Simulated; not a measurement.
# AlNi3: the cost of one run

Computed with an electronic-structure code, driven from Python. The levels of theory stand in the script.

### Step 1. The structure

The structure is cubic, space group Pm-3m (No. 221). The conventional cell has a = 3.523 Å, b = 3.523 Å, c = 3.523 Å, α = 90.00°, β = 90.00°, γ = 90.00°. Al (site symmetry m-3m) is surrounded by 12 Ni at 2.49 Å. Ni (site symmetry 4/mmm) is surrounded by 4 Al at 2.49 Å and 8 Ni at 2.49 Å.

The script holds or builds the structure itself.

### Step 2. The code

paw_lapw_alni3.py reads:

```python
'''PAW against all-electron LAPW for AlNi3.'''

import dft as az
import numpy as np

OCCUPATIONS = 'Fermi-Dirac'
SMEARING_WIDTH = 0.1


def count_gap(report):
    # lowest empty less highest filled band, counting bands; zero where they overlap
    return max(report.get('gap_by_band_count_ev') or 0.0, 0.0)


def main() -> None:
    structure = (
        az.Lattice.from_parameters(3.523055, 3.523055, 3.523055, alpha=90.0, beta=90.0, gamma=90.0)
        .atom('Al', (0.0, 0.0, 0.0))
        .atom('Ni', (0.0, 0.5, 0.5))
        .atom('Ni', (0.5, 0.0, 0.5))
        .atom('Ni', (0.5, 0.5, 0.0))
        .moments(Ni=2.0)
    )

    setup = (
        structure.calculation()
        .occupations(OCCUPATIONS, width=SMEARING_WIDTH)
        .functional(az.Functional.PBESOL)
        .spin(az.SpinTreatment.COLLINEAR)
        .kpoints(6)
        .stress()
        .forces()
        .band_table()
    )
    variants = {
        'PAW': setup.pseudopotentials('paw'),
        'LAPW': setup.pseudopotentials('all_electron', lapw=True),
    }
    # totals differ by the cores that each treatment holds, so compare what does not depend on them
    rows = []
    for label, variant in variants.items():
        summary = variant.run(threads=1, backend='cpu').report
        levels = np.array(summary['eigenvalues_ev'][0]) - summary['fermi_energy_ev']
        print(label, 'levels at the first k-point near E_F:', np.round(levels[np.abs(levels) < 5], 3))
        rows.append((label, summary['n_electrons'], np.trace(summary['stress_gpa']) / 3, count_gap(summary), summary['magnetization_mub']))
    print('     treatment  electrons in bands           P GPa  gap by band count eV      moment muB')
    for row in rows:
        print(f'{str(row[0]):>14s}  {row[1]:18.1f}  {row[2]:14.3f}  {row[3]:20.3f}  {row[4]:14.3f}')


if __name__ == '__main__':
    main()
```

### Step 3. The input behind the calls

The package turns the script's settings into the engine's input (first run):

```yaml
crystal:
  lattice:
    a: 3.523055
    b: 3.523055
    c: 3.523055
    alpha: 90.0
    beta: 90.0
    gamma: 90.0
  atoms:
    - { symbol: Al, position: [0.0, 0.0, 0.0] }
    - { symbol: Ni, position: [0.0, 0.5, 0.5] }
    - { symbol: Ni, position: [0.5, 0.0, 0.5] }
    - { symbol: Ni, position: [0.5, 0.5, 0.0] }
kpoints:
  mp_grid:
    grid: [6, 6, 6]
hamiltonian:
  xc: pbesol
  pseudopotentials:
    kind: paw
magnetization:
  spin_polarized: true
  per_species:
    Ni: 2.0
scf:
  occupations:
    method: fermi_dirac
    width: 0.1
output:
  forces: true
  stress: true
  eigenvalues: true
```

### Step 4. The run

Run with:

```sh
> python paw_lapw_alni3.py
```

Q: Estimate wall time and peak memory on 1 thread of Arm Neoverse V2, shared host.

About 1.7 min, with a peak of 0.79 GiB.
